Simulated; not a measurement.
# CCSDTQ/STO-3G run of AsF3 (arsenic trifluoride)

Aim: the electronic atomisation energy of AsF3 (arsenic trifluoride) at CCSDTQ/STO-3G, from 3 runs. 

Program for the calculation: unnamed code.

## 1. The system as given

AsF3 has 4 atoms, charge 0, and is taken as a singlet. As SMILES, `F[As](F)F`. The coordinates come from a PBE0-D4/def2-TZVP relaxation.

Bond lengths: F1–As2 1.715 Å, As2–F3 1.715 Å, As2–F4 1.715 Å. Angles: F1–As2–F3 95.9°, F1–As2–F4 95.9°, F3–As2–F4 95.9°.

## 2. The energy at CCSDTQ/STO-3G

Contents of molecule.yaml:

```yaml
crystal:
  periodic: [false, false, false]
  atoms:
    - {symbol: F, position_ang: [-0.445870, 0.395590, 1.362650]}
    - {symbol: As, position_ang: [-0.461950, -0.457240, -0.125630]}
    - {symbol: F, position_ang: [1.203970, -0.865930, -0.112740]}
    - {symbol: F, position_ang: [-0.296160, 0.927580, -1.124280]}
basis:
  gaussian:
    orbitals: STO-3G
correlation:
  method: ccsdtq
  frozen_orbitals: {As: 9, F: 1}
accuracy: high
scf:
  omitted_lower_state_checks: [cluster_reference, increment]
```

Launch:

```bash
$ dft run molecule.yaml --threads 1 --pin off --max-ram 3480MiB --events-out events.jsonl --progress --plain --runs-dir runs
```

The program printed:

```text
Warning: RAYON_NUM_THREADS=1 ignored (pool sized by the plan → 1); use --threads N
[... 11 lines left out ...]
12 core orbitals not correlated: weight in the atoms' cores, before any rotation towards them, 1.000 or more for the frozen orbitals, at most 0.000 for the correlated occupied ones
[... 29 lines left out ...]
Total energy: -68123.65819449 eV, -2503.4982627736 hartree
Checks for a lower state left out: cluster_reference, increment
```

Wall time 62 s (1 thread of Arm Neoverse V2, shared host); peak memory 0.78 GiB.

## 3. The As atom

Contents of input.yaml:

```yaml
crystal:
  periodic: [false, false, false]
  atoms:
    - {symbol: As, position_ang: [0.000000, 0.000000, 0.000000]}
basis:
  gaussian:
    orbitals: STO-3G
magnetization:
  spin_polarized: true
  initial_magnetization: 3
correlation:
  method: ccsdtq
  frozen_orbitals: {As: 9}
accuracy: high
scf:
  omitted_lower_state_checks: [cluster_reference, increment]
```

Run the same way, it converges to -2209.26373 Eh (log not shown).

## 4. The F atom at the same level

Contents of job.yaml:

```yaml
crystal:
  periodic: [false, false, false]
  atoms:
    - {symbol: F, position_ang: [0.000000, 0.000000, 0.000000]}
basis:
  gaussian:
    orbitals: STO-3G
magnetization:
  spin_polarized: true
  initial_magnetization: 1
correlation:
  method: ccsdtq
  frozen_orbitals: {F: 1}
accuracy: high
scf:
  omitted_lower_state_checks: [cluster_reference, increment]
```

Run the same way, it converges to -97.98651 Eh (log not shown).

## 5. What came out

At CCSDTQ/STO-3G, 12 core orbitals frozen:

```
                                              quantity           value
                                molecule: total energy  -2503.49826 Eh
molecule: correlation energy (12 core orbitals frozen)      -109.6 mEh
                               molecule: T1 diagnostic           0.012
                                 As atom: total energy  -2209.26373 Eh
  As atom: correlation energy (9 core orbitals frozen)        -0.1 mEh
            As atom: ⟨S²⟩ of the reference determinant           3.750
                                As atom: T1 diagnostic           0.000
                                  F atom: total energy    -97.98651 Eh
    F atom: correlation energy (1 core orbital frozen)         0.0 mEh
             F atom: ⟨S²⟩ of the reference determinant           0.750
                                 F atom: T1 diagnostic           0.000
                         electronic atomisation energy        7.484 eV
```

Taking the molecule apart into free atoms costs 7.48 eV (722 kJ/mol), before zero-point energy and without spin-orbit coupling. In a minimal basis such a difference can be off by several eV, whatever the method.
